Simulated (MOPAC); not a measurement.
# C2H5BFN (SMILES BC/N=C/F) at MNDOD

Wanted: a geometry optimisation of C2H5BFN. 

The calculation is run with MOPAC 23.2.5.

4 further runs of the same task are left out: 2 that didn't finish, 2 set aside as unsound or not needed.

**1. The structure to begin with**

C2H5BFN: 10 atoms, total charge 0, spin state singlet. SMILES: `BC/N=C/F`. Geometry: relaxed at GFN2-xTB. This is one conformer, not always the lowest. The run starts from this shape.

Bond lengths: B1–C2 1.576 Å, C2–N3 1.428 Å, N3–C4 1.241 Å, C4–F5 1.331 Å, B1–H6 1.165 Å, B1–H7 1.167 Å, C2–H8 1.097 Å, C2–H9 1.104 Å, C4–H10 1.099 Å. Some angles: B1–C2–N3 114.7°, C2–N3–C4 121.5°, N3–C4–F5 119.7°, B1–C2–H8 107.1°, B1–C2–H9 109.9°, N3–C2–H8 106.4°, N3–C2–H9 112.0°, C2–B1–H6 121.0°, C2–B1–H7 117.6°, N3–C4–H10 129.3°.

**2. A geometry optimisation at MNDOD**

File job.py:

```python
from ase.calculators.mopac import MOPAC
from ase.optimize import BFGS
from ase import Atoms

molecule = Atoms(
    ['B', 'C', 'N', 'C', 'F', 'H', 'H', 'H', 'H', 'H'],
    positions=[
        [-1.436700, 0.660340, -0.658500],
        [-0.163640, -0.267790, -0.641970],
        [0.960900, 0.275100, 0.051680],
        [1.361630, -0.213710, 1.119670],
        [2.393410, 0.340660, 1.752910],
        [-1.423350, 1.707730, -0.148190],
        [-2.392620, 0.256830, -1.192350],
        [0.151240, -0.401570, -1.683880],
        [-0.434240, -1.271300, -0.269620],
        [0.983370, -1.086290, 1.670240],
    ],
)
pm = MOPAC(label="job", method="MNDOD", task="1SCF GRADIENTS AUX(PRECISION=9) THREADS=1", charge=0)
molecule.calc = pm
opt = BFGS(molecule, trajectory="opt.traj")
done = opt.run(fmax=0.05, steps=80)
print("converged:", done)
e = molecule.get_potential_energy()
print(f"heat of formation: {e:.6f} eV")
print("forces (eV/A):")
for sym, f in zip(molecule.get_chemical_symbols(), molecule.get_forces()):
    print(f"{sym:2s} {f[0]:10.5f} {f[1]:10.5f} {f[2]:10.5f}")
print("dipole (e A):", molecule.get_dipole_moment().round(4))
homo, lumo = pm.get_homo_lumo_levels()
print(f"HOMO {homo:.3f} eV, LUMO {lumo:.3f} eV, gap {lumo - homo:.3f} eV")
print("final positions (A):")
for atom in molecule:
    print(f"{atom.symbol:2s} {atom.x:11.6f} {atom.y:11.6f} {atom.z:11.6f}")
```

Run with:

```sh
$ export ASE_MOPAC_COMMAND="mopac PREFIX.mop > /dev/null 2>&1"
$ python job.py
```

The log of the run:

```text
Step          Energy          fmax
BFGS:    0        -1.016161        5.414227
BFGS:    1        -0.898676        6.972591
BFGS:    2        -1.199954        1.041215
BFGS:    3        -1.209253        1.016758
BFGS:    4        -1.218736        0.381918
BFGS:    5        -1.223144        0.190629
BFGS:    6        -1.227098        0.208308
BFGS:    7        -1.228625        0.136590
BFGS:    8        -1.230013        0.119104
BFGS:    9        -1.231671        0.168690
BFGS:   10        -1.233395        0.171086
BFGS:   11        -1.234697        0.097237
BFGS:   12        -1.235442        0.086310
BFGS:   13        -1.235885        0.077286
BFGS:   14        -1.236253        0.073582
BFGS:   15        -1.236624        0.050964
BFGS:   16        -1.236955        0.049096
converged: True
heat of formation: -1.236955 eV
forces (eV/A):
B     0.00519    0.01325   -0.04261
C    -0.02681    0.00152    0.01497
N    -0.01753    0.00710   -0.00763
C    -0.02323    0.01814    0.00152
F     0.03335   -0.03407    0.01172
H    -0.00374   -0.03713    0.00087
H     0.01005    0.01545    0.00147
H    -0.01220    0.01256    0.02387
H     0.01569   -0.01929   -0.00401
H     0.01922    0.02248   -0.00016
dipole (e A): [-0.3591 -0.5184  0.041 ]
HOMO -11.059 eV, LUMO 0.494 eV, gap 11.553 eV
final positions (A):
B    -1.429296    0.653175   -0.661779
C    -0.171184   -0.261006   -0.648054
N     0.974861    0.275114    0.061538
C     1.394286   -0.235061    1.175807
F     2.436032    0.356117    1.733082
H    -1.472703    1.700907   -0.167419
H    -2.378322    0.265268   -1.206625
H     0.135590   -0.374873   -1.724713
H    -0.494870   -1.278522   -0.302013
H     1.005606   -1.101117    1.740167
```

The calculator wrote job.mop:

```
MNDOD 1SCF GRADIENTS AUX(PRECISION=9) THREADS=1 DISP RELSCF=0.0001 
Title: ASE calculation

 B  -1.4292963158876641 1 0.6531746817874724 1 -0.6617785536113959 1
 C  -0.1711840131870971 1 -0.2610062592431311 1 -0.6480544252378488 1
 N  0.9748614202704821 1 0.27511393496042785 1 0.06153794798819709 1
 C  1.3942864863899447 1 -0.23506106776137262 1 1.175806800322781 1
 F  2.4360319572306253 1 0.35611665044585195 1 1.7330815772203207 1
 H  -1.4727031597265157 1 1.700907405768422 1 -0.1674192573375046 1
 H  -2.3783222536004622 1 0.265267765752846 1 -1.2066253652926326 1
 H  0.13558977690595495 1 -0.3748733436105365 1 -1.7247129036652886 1
 H  -0.4948700217227232 1 -1.2785224273521314 1 -0.30201296820469764 1
 H  1.0056061255514777 1 -1.1011173250665074 1 1.7401671361623303 1
```

Wall time 0.86 s (1 thread of Intel Xeon 6975P-C (Granite Rapids), shared host).

Step by step:

| step | energy from the first frame kept (eV) | largest force (eV/Å) |
| --- | --- | --- |
| 0 | 0.0000 | 5.4142 |
| 1 | 0.1175 | 6.9726 |
| 2 | -0.1838 | 1.0412 |
| 3 | -0.1931 | 1.0168 |
| 4 | -0.2026 | 0.3819 |
| 5 | -0.2070 | 0.1906 |
| 6 | -0.2109 | 0.2083 |
| 7 | -0.2125 | 0.1366 |
| 8 | -0.2139 | 0.1191 |
| 9 | -0.2155 | 0.1687 |
| 10 | -0.2172 | 0.1711 |
| 11 | -0.2185 | 0.0972 |
| 12 | -0.2193 | 0.0863 |
| 13 | -0.2197 | 0.0773 |
| 14 | -0.2201 | 0.0736 |
| 15 | -0.2205 | 0.0510 |
| 16 | -0.2208 | 0.0491 |

After the run. Bond lengths: B1–C2 1.555 Å, C2–N3 1.451 Å, N3–C4 1.295 Å, C4–F5 1.321 Å, B1–H6 1.159 Å, B1–H7 1.161 Å, C2–H8 1.125 Å, C2–H9 1.122 Å, C4–H10 1.104 Å. Some angles: B1–C2–N3 115.2°, C2–N3–C4 122.1°, N3–C4–F5 116.2°, B1–C2–H8 105.8°, B1–C2–H9 107.6°, N3–C2–H8 106.9°, N3–C2–H9 114.3°, C2–B1–H6 123.9°, C2–B1–H7 118.0°, N3–C4–H10 129.4°.

**3. Results**

At MNDOD:

| quantity | value |
| --- | --- |
| total energy at the end | -39.80158 Eh |
| dipole moment | 3.04 D |
| HOMO energy | -11.06 eV |
| LUMO energy | 0.49 eV |
| HOMO–LUMO gap | 11.55 eV |
| heat of formation | -28.5 kcal/mol |

At the final geometry: Bond lengths: B1–C2 1.555 Å, C2–N3 1.451 Å, N3–C4 1.295 Å, C4–F5 1.321 Å, B1–H6 1.159 Å, B1–H7 1.161 Å, C2–H8 1.125 Å, C2–H9 1.122 Å, C4–H10 1.104 Å. Some angles: B1–C2–N3 115.2°, C2–N3–C4 122.1°, N3–C4–F5 116.2°, B1–C2–H8 105.8°, B1–C2–H9 107.6°, N3–C2–H8 106.9°, N3–C2–H9 114.3°, C2–B1–H6 123.9°, C2–B1–H7 118.0°, N3–C4–H10 129.4°. The optimisation took 16 steps and changed the energy by -0.221 eV.
